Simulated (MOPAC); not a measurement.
# AM1 run of C4H2O3 (maleic anhydride)

What is the vertical ionisation energy of C4H2O3 (maleic anhydride) at AM1? 

Program for the calculation: MOPAC 23.2.5.

2 further runs of the same task are left out: 2 set aside as unsound or not needed.

## Step 1: Starting point

The species is C4H2O3 (9 atoms), meant as a singlet with charge 0. SMILES: `O=C1C=CC(=O)O1`. Geometry: optimised at AM1.

Bond lengths: O1–C2 1.216 Å, C2–C3 1.497 Å, C3–C4 1.349 Å, C4–C5 1.497 Å, C5–O6 1.216 Å, C2–O7 1.409 Å, C5–O7 1.409 Å, C3–H8 1.091 Å, C4–H9 1.090 Å. Some angles: O1–C2–C3 134.7°, O1–C2–O7 117.0°, C3–C2–O7 108.3°, C2–C3–C4 108.0°, C3–C4–C5 108.0°, C4–C5–O6 134.7°, C4–C5–O7 108.3°, O6–C5–O7 117.0°, C2–O7–C5 107.5°, C2–C3–H8 121.6°.

## Step 2: The harmonic vibrations at AM1

The input, run.mop:

```
force thermo am1 threads=1 aux(precision=6)
C4H2O3 frequencies

O      1.575219 1    -0.881170 1    -1.735264 1
C      0.809202 1    -0.446234 1    -0.896276 1
C      0.117456 1    -1.024770 1     0.299101 1
C     -0.623348 1    -0.049491 1     0.863942 1
C     -0.439619 1     1.197387 1     0.055378 1
O     -0.868315 1     2.333638 1     0.125823 1
O      0.440122 1     0.909296 1    -1.007175 1
H      0.249818 1    -2.068120 1     0.587377 1
H     -1.266899 1    -0.070985 1     1.744016 1
```

Command:

```sh
mopac run.mop
```

run.out:

```text
MOPAC v23.2.5
AM1 CALCULATION RESULTS

 *  AM1        - The AM1 Hamiltonian to be used
 *  FORCE      - FORCE CALCULATION SPECIFIED
 *  THREADS=1  - MULTI-THREADING NOT USED
 *  AUX        - OUTPUT AUXILIARY INFORMATION
 *  THERMO     - THERMODYNAMIC QUANTITIES TO BE CALCULATED
force thermo am1 threads=1 aux(precision=6)
 C4H2O3 frequencies

   ATOM   CHEMICAL          X               Y               Z
  NUMBER   SYMBOL      (ANGSTROMS)     (ANGSTROMS)     (ANGSTROMS)

     1       O          1.57521900  *  -0.88117000  *  -1.73526400  *
     2       C          0.80920200  *  -0.44623400  *  -0.89627600  *
     3       C          0.11745600  *  -1.02477000  *   0.29910100  *
[... 5 lines of this table left out ...]
     9       H         -1.26689900  *  -0.07098500  *   1.74401600  *

          CARTESIAN COORDINATES

    NO.       ATOM           X           Y           Z

     1         O          1.5752     -0.8812     -1.7353
     2         C          0.8092     -0.4462     -0.8963
     3         C          0.1175     -1.0248      0.2991
[... 5 lines of this table left out ...]
     9         H         -1.2669     -0.0710      1.7440

           Empirical Formula: C4 H2 O3  =     9 atoms

      MOLECULAR POINT GROUP   :   C2v

      RHF CALCULATION, NO. OF DOUBLY OCCUPIED LEVELS = 18

          HEAT OF FORMATION =     -76.435623 KCALS/MOLE

          CARTESIAN COORDINATE DERIVATIVES

   NUMBER  ATOM         X            Y            Z

     1       O     -0.035933     0.013109     0.032794
     2       C      0.044694    -0.010817    -0.019976
     3       C     -0.030165    -0.023293     0.022851
[... 5 lines of this table left out ...]
     9       H      0.000363    -0.011044    -0.015032

 DIPOLE           X         Y         Z       TOTAL
 POINT-CHG.     1.899     3.774    -0.003     4.225
 HYBRID         0.159     0.316    -0.000     0.353
 SUM            2.058     4.089    -0.003     4.578

          GRADIENT NORM =   0.13235

          MOLECULAR WEIGHT =   98.06

          ROTATIONAL CONSTANTS IN CM(-1)

          A =    0.21333841   B =    0.08265725   C =    0.05957510

           PRINCIPAL MOMENTS OF INERTIA IN UNITS OF 10**(-40)*GRAM-CM**2

          A =      131.2129   B =      338.6606   C =      469.8734

          ORIENTATION OF MOLECULE IN FORCE CALCULATION

    NO.       ATOM         X         Y         Z

     1          O      -2.2680    0.4387   -0.0015
     2          C      -1.0515    0.4387   -0.0015
     3          C       0.0016    1.5032   -0.0015
[... 5 lines of this table left out ...]
     9          H       2.2109    1.3212    0.0010

    FIRST DERIVATIVES WILL BE USED IN THE CALCULATION OF SECOND DERIVATIVES

          ESTIMATED TIME TO COMPLETE CALCULATION =        0.42 SECONDS

    FOR POINT-GROUP C2v  THERE ARE   4 UNIQUE SYMMETRY FUNCTIONS.

 STEP:   1 TIME =     0.01 SECS, INTEGRAL =      0.01 TIME LEFT: 172799.98
 STEP:   2 TIME =     0.01 SECS, INTEGRAL =      0.02 TIME LEFT: 172799.98
 STEP:   3 TIME =     0.00 SECS, INTEGRAL =      0.02 TIME LEFT: 172799.98
 STEP:   4 TIME =     0.01 SECS, INTEGRAL =      0.02 TIME LEFT: 172799.97
 STEP:   5 TIME =     0.01 SECS, INTEGRAL =      0.03 TIME LEFT: 172799.96
 STEP:   6 TIME =     0.01 SECS, INTEGRAL =      0.04 TIME LEFT: 172799.95
 STEP:   7 TIME =     0.00 SECS, INTEGRAL =      0.04 TIME LEFT: 172799.95
 STEP:   8 TIME =     0.01 SECS, INTEGRAL =      0.05 TIME LEFT: 172799.95
 STEP:   9 TIME =     0.01 SECS, INTEGRAL =      0.05 TIME LEFT: 172799.94
 STEP:  10                       INTEGRAL =      0.05 TIME LEFT: 172799.94
 STEP:  11                       INTEGRAL =      0.05 TIME LEFT: 172799.94
 STEP:  12                       INTEGRAL =      0.05 TIME LEFT: 172799.94
 STEP:  13                       INTEGRAL =      0.05 TIME LEFT: 172799.94
 STEP:  14                       INTEGRAL =      0.05 TIME LEFT: 172799.94
 STEP:  15                       INTEGRAL =      0.05 TIME LEFT: 172799.94
 STEP:  16                       INTEGRAL =      0.05 TIME LEFT: 172799.94
 STEP:  17                       INTEGRAL =      0.05 TIME LEFT: 172799.94
 STEP:  18                       INTEGRAL =      0.05 TIME LEFT: 172799.94
 STEP:  19 TIME =     0.00 SECS, INTEGRAL =      0.05 TIME LEFT: 172799.94
 STEP:  20 TIME =     0.00 SECS, INTEGRAL =      0.05 TIME LEFT: 172799.94
 STEP:  21 TIME =     0.01 SECS, INTEGRAL =      0.06 TIME LEFT: 172799.93
 STEP:  22 TIME =     0.01 SECS, INTEGRAL =      0.07 TIME LEFT: 172799.92
 STEP:  23 TIME =     0.01 SECS, INTEGRAL =      0.08 TIME LEFT: 172799.91
 STEP:  24 TIME =     0.00 SECS, INTEGRAL =      0.08 TIME LEFT: 172799.91
 STEP:  25                       INTEGRAL =      0.08 TIME LEFT: 172799.91
 STEP:  26                       INTEGRAL =      0.08 TIME LEFT: 172799.91
 STEP:  27                       INTEGRAL =      0.08 TIME LEFT: 172799.91

(To convert to Hartree/Bohr^2, multiply by (10^(-21) x N x a0^2)/(4.184 x 627.51) =  0.0642)

           FORCE MATRIX IN MILLIDYNES/ANGSTROM

                  O  1       C  2       C  3       C  4       C  5       O  6
 ------------------------------------------------------------------------------
     O    1  18.285392
     C    2  16.052917  23.816698
     C    3   1.063694   4.187918  18.444367
     C    4   0.120128   1.643320   9.626338  18.444367
[... 4 lines of this table left out ...]
     H    9   0.031674   0.188847   0.575258   5.228720   0.510751   0.031176

                  O  7       H  8       H  9
 ------------------------------------------
     O    7  12.088159
     H    8   0.085222   5.869767
     H    9   0.085647   0.019729   5.869767

          HEAT OF FORMATION =     -76.435623 KCALS/MOLE

[... 34 lines left out ...]
           MASS-WEIGHTED COORDINATE ANALYSIS (NORMAL COORDINATES)
[... 35 lines left out ...]
 TRANSITION DIPOLE   0.3134         C 5 -- O 7         +23.0% (105.0%)      0.0%
[... 7 lines left out ...]
 TRANSITION DIPOLE   0.0000         C 2 -- C 4         +12.2% (113.9%)      0.0%
[... 7 lines left out ...]
 TRANSITION DIPOLE   1.3806         C 2 -- C 4          +9.8% ( 82.2%)     99.9%
[... 7 lines left out ...]
 TRANSITION DIPOLE   0.6762         C 3 -- C 5         +11.2% ( 99.2%)      0.1%
[... 7 lines left out ...]
 TRANSITION DIPOLE   0.2548         C 5 -- O 7         +11.4% ( 64.2%)      0.0%
[... 7 lines left out ...]
 TRANSITION DIPOLE   0.0754         C 5 -- O 7         +12.2% (100.0%)      0.6%
[... 7 lines left out ...]
 TRANSITION DIPOLE   0.0000         C 2 -- C 3         +11.4% ( 58.9%)      0.0%
[... 7 lines left out ...]
 TRANSITION DIPOLE   0.6815         C 3 -- C 5         +14.8% (122.3%)     98.8%
[... 7 lines left out ...]
 TRANSITION DIPOLE   1.0406         C 4 -- H 9         +27.4% ( 63.3%)      0.0%
[... 7 lines left out ...]
 TRANSITION DIPOLE   0.0000         C 4 -- H 9         +28.9% ( 63.7%)      0.0%
[... 5 lines left out ...]
 VIBRATION         11    3B2         ATOM PAIR     ENERGY CONTRIBUTION    RADIAL
 FREQUENCY          1051.83         C 3 -- C 4         +11.9% ( 54.7%)      0.0%
 TRANSITION DIPOLE   0.5599         C 5 -- O 7         +10.9% ( 52.5%)     37.9%
 TRAVEL (Ang.)       0.2003         C 2 -- O 7         +10.9% ( 52.5%)     37.9%
 REDUCED MASS        1.5983         C 4 -- H 9         +10.8% ( 52.3%)     32.0%
 EFFECTIVE MASS     10.0242         C 3 -- H 8         +10.8% ( 52.3%)     32.0%
 FORCE CONSTANT      1.0419         C 4 -- C 5         +10.4% ( 51.1%)     87.4%
                            C 2 -- C 3         +10.4% ( 51.1%)     87.4%

 VIBRATION         12    3A1         ATOM PAIR     ENERGY CONTRIBUTION    RADIAL
 FREQUENCY          1085.99         C 3 -- C 4         +16.7% ( 74.9%)    100.0%
 TRANSITION DIPOLE   0.1527         C 4 -- C 5         +12.8% ( 65.8%)     96.5%
 TRAVEL (Ang.)       0.1731         C 2 -- C 3         +12.8% ( 65.8%)     96.5%
 REDUCED MASS        2.0710         C 3 -- C 5         +11.5% ( 62.1%)     54.1%
 EFFECTIVE MASS     12.8558         C 2 -- C 4         +11.5% ( 62.1%)     54.1%
 FORCE CONSTANT      1.4391

 VIBRATION         13    4A1         ATOM PAIR     ENERGY CONTRIBUTION    RADIAL
 FREQUENCY          1098.04         C 3 -- H 8         +32.9% ( 62.3%)      1.0%
 TRANSITION DIPOLE   0.3737         C 4 -- H 9         +32.9% ( 62.3%)      1.0%
 TRAVEL (Ang.)       0.2985         C 2 -- O 7         +11.0% ( 36.0%)     46.8%
 REDUCED MASS        0.6892         C 5 -- O 7         +11.0% ( 36.0%)     46.8%
 EFFECTIVE MASS      3.8415
 FORCE CONSTANT      0.4896

 VIBRATION         14    4B2         ATOM PAIR     ENERGY CONTRIBUTION    RADIAL
 FREQUENCY          1199.27         C 5 -- O 7         +20.8% ( 74.8%)     92.5%
 TRANSITION DIPOLE   2.8778         C 2 -- O 7         +20.8% ( 74.8%)     92.5%
 TRAVEL (Ang.)       0.1252         C 2 -- C 5          +9.5% ( 50.5%)      0.0%
 REDUCED MASS        3.5858         C 4 -- C 5          +8.0% ( 46.3%)     24.3%
 EFFECTIVE MASS     12.1372
 FORCE CONSTANT      3.0386

 VIBRATION         15    5B2         ATOM PAIR     ENERGY CONTRIBUTION    RADIAL
 FREQUENCY          1300.60         C 3 -- C 4         +18.3% ( 66.1%)      0.0%
 TRANSITION DIPOLE   0.0715         C 3 -- H 8         +15.7% ( 61.1%)      4.8%
 TRAVEL (Ang.)       0.1640         C 4 -- H 9         +15.7% ( 61.1%)      4.8%
 REDUCED MASS        1.9276         C 2 -- C 3         +12.0% ( 53.5%)     97.7%
 EFFECTIVE MASS      7.9383         C 4 -- C 5         +12.0% ( 53.5%)     97.7%
 FORCE CONSTANT      1.9211         C 3 -- C 5         +10.0% ( 48.9%)     11.3%
                            C 2 -- C 4         +10.0% ( 48.9%)     11.3%

 VIBRATION         16    5A1         ATOM PAIR     ENERGY CONTRIBUTION    RADIAL
 FREQUENCY          1383.66         C 2 -- C 5         +17.1% ( 68.0%)    100.0%
 TRANSITION DIPOLE   2.5644         C 2 -- O 7         +16.2% ( 66.1%)     60.3%
 TRAVEL (Ang.)       0.1174         C 5 -- O 7         +16.2% ( 66.1%)     60.3%
 REDUCED MASS        3.5380         C 2 -- C 3          +9.1% ( 49.5%)     62.7%
 EFFECTIVE MASS     12.3281
 FORCE CONSTANT      3.9909

 VIBRATION         17    6A1         ATOM PAIR     ENERGY CONTRIBUTION    RADIAL
 FREQUENCY          1770.95         C 3 -- C 4         +36.0% (101.9%)    100.0%
 TRANSITION DIPOLE   0.4254         C 4 -- C 5         +11.1% ( 56.5%)     11.1%
 TRAVEL (Ang.)       0.0835         C 2 -- C 3         +11.1% ( 56.5%)     11.1%
 REDUCED MASS        5.4593         C 2 -- C 4         +10.9% ( 56.2%)     58.9%
 EFFECTIVE MASS     12.0677         C 3 -- C 5         +10.9% ( 56.2%)     58.9%
 FORCE CONSTANT     10.0878

 VIBRATION         18    6B2         ATOM PAIR     ENERGY CONTRIBUTION    RADIAL
 FREQUENCY          2112.47         O 1 -- C 2         +18.4% ( 71.5%)     99.7%
 TRANSITION DIPOLE   7.4491         C 5 -- O 6         +18.4% ( 71.5%)     99.7%
 TRAVEL (Ang.)       0.0964         C 2 -- C 5         +14.8% ( 64.1%)      0.0%
 REDUCED MASS        3.4347         C 2 -- C 3          +8.2% ( 47.8%)     60.4%
 EFFECTIVE MASS     13.4139
 FORCE CONSTANT      9.0307

 VIBRATION         19    7A1         ATOM PAIR     ENERGY CONTRIBUTION    RADIAL
 FREQUENCY          2194.66         C 2 -- C 5         +17.2% ( 69.1%)    100.0%
 TRANSITION DIPOLE   1.9571         C 5 -- O 6         +17.0% ( 68.7%)    100.0%
 TRAVEL (Ang.)       0.0933         O 1 -- C 2         +17.0% ( 68.7%)    100.0%
 REDUCED MASS        3.5296         C 4 -- C 5          +8.2% ( 47.6%)     60.0%
 EFFECTIVE MASS     13.2127
 FORCE CONSTANT     10.0163

 VIBRATION         20    7B2         ATOM PAIR     ENERGY CONTRIBUTION    RADIAL
 FREQUENCY          3240.00         C 3 -- H 8         +48.1% ( 70.8%)    100.0%
 TRANSITION DIPOLE   0.8486         C 4 -- H 9         +48.1% ( 70.8%)    100.0%
 TRAVEL (Ang.)       0.2116         C 3 -- C 4          +1.0% ( 10.3%)      0.0%
 REDUCED MASS        0.4649         C 3 -- C 5          +0.7% (  8.5%)     96.8%
 EFFECTIVE MASS      1.4403
 FORCE CONSTANT      2.8754

 VIBRATION         21    8A1         ATOM PAIR     ENERGY CONTRIBUTION    RADIAL
 FREQUENCY          3252.23         C 4 -- H 9         +47.3% ( 70.6%)    100.0%
 TRANSITION DIPOLE   0.8362         C 3 -- H 8         +47.3% ( 70.6%)    100.0%
 TRAVEL (Ang.)       0.2110         C 3 -- C 4          +2.1% ( 15.0%)    100.0%
 REDUCED MASS        0.4656         C 3 -- C 5          +0.8% (  9.3%)     98.9%
 EFFECTIVE MASS      1.5835
 FORCE CONSTANT      2.9017

      SYMMETRY NUMBER FOR POINT-GROUP C2v =  2

          SYSTEM IS A GROUND STATE

 C4H2O3 frequencies

          MOLECULE IS NOT LINEAR

          THERE ARE 21 GENUINE VIBRATIONS IN THIS SYSTEM
          THIS THERMODYNAMICS CALCULATION IS LIMITED TO
          MOLECULES WHICH HAVE NO INTERNAL ROTATIONS

                    CALCULATED THERMODYNAMIC PROPERTIES
                                          *
   TEMP. (K)   PARTITION FUNCTION   H.O.F.    ENTHALPY  HEAT CAPACITY ENTROPY
                                   KCAL/MOL   CAL/MOLE    CAL/K/MOL  CAL/K/MOL

 298.00  VIB.     0.4082D+01                  1451.4876    12.0245     7.6659
         ROT.     0.8150D+05                   888.2803     2.9808    25.4529
         INT.     0.3327D+06                  2339.7679    15.0053    33.1188
[... 127 lines of this table left out ...]
         TOT.                      -74.141    6114.6070    24.8791    79.3622

   *: NOTE: HEATS OF FORMATION ARE RELATIVE TO THE
            ELEMENTS IN THEIR STANDARD STATE AT 298K
              (=  Standard Enthalpy of Formation).

            Hvib:  Zero-point energy is not included.
                   frequencies of less than zero cm-1 are not included.
            Hrot = (3/2)RT
            Htra = (3/2)RT + pV = (5/2)RT

            Heat capacity is Cp, not Cv

           FORCE CONSTANT IN CARTESIAN COORDINATES (Millidynes/A)

    ATOM   CHEMICAL       X               Y               Z
   NUMBER   SYMBOL  FORCE CONSTANT  FORCE CONSTANT  FORCE CONSTANT

      1       O       18.249100        1.054930        0.357460
      2       C       22.361937        7.747529        2.586062
      3       C       12.223763       12.880901        2.174878
[... 5 lines of this table left out ...]
      9       H        5.045353        1.486611        0.370571

 *                    *
 * JOB ENDED NORMALLY *
 *                    *

 TOTAL JOB TIME:             0.11 SECONDS

 == MOPAC DONE ==
```

Run time: 0.12 s. Hardware: 1 thread of Arm Neoverse N1, shared host.

(Part 1 of 2 ends here.)
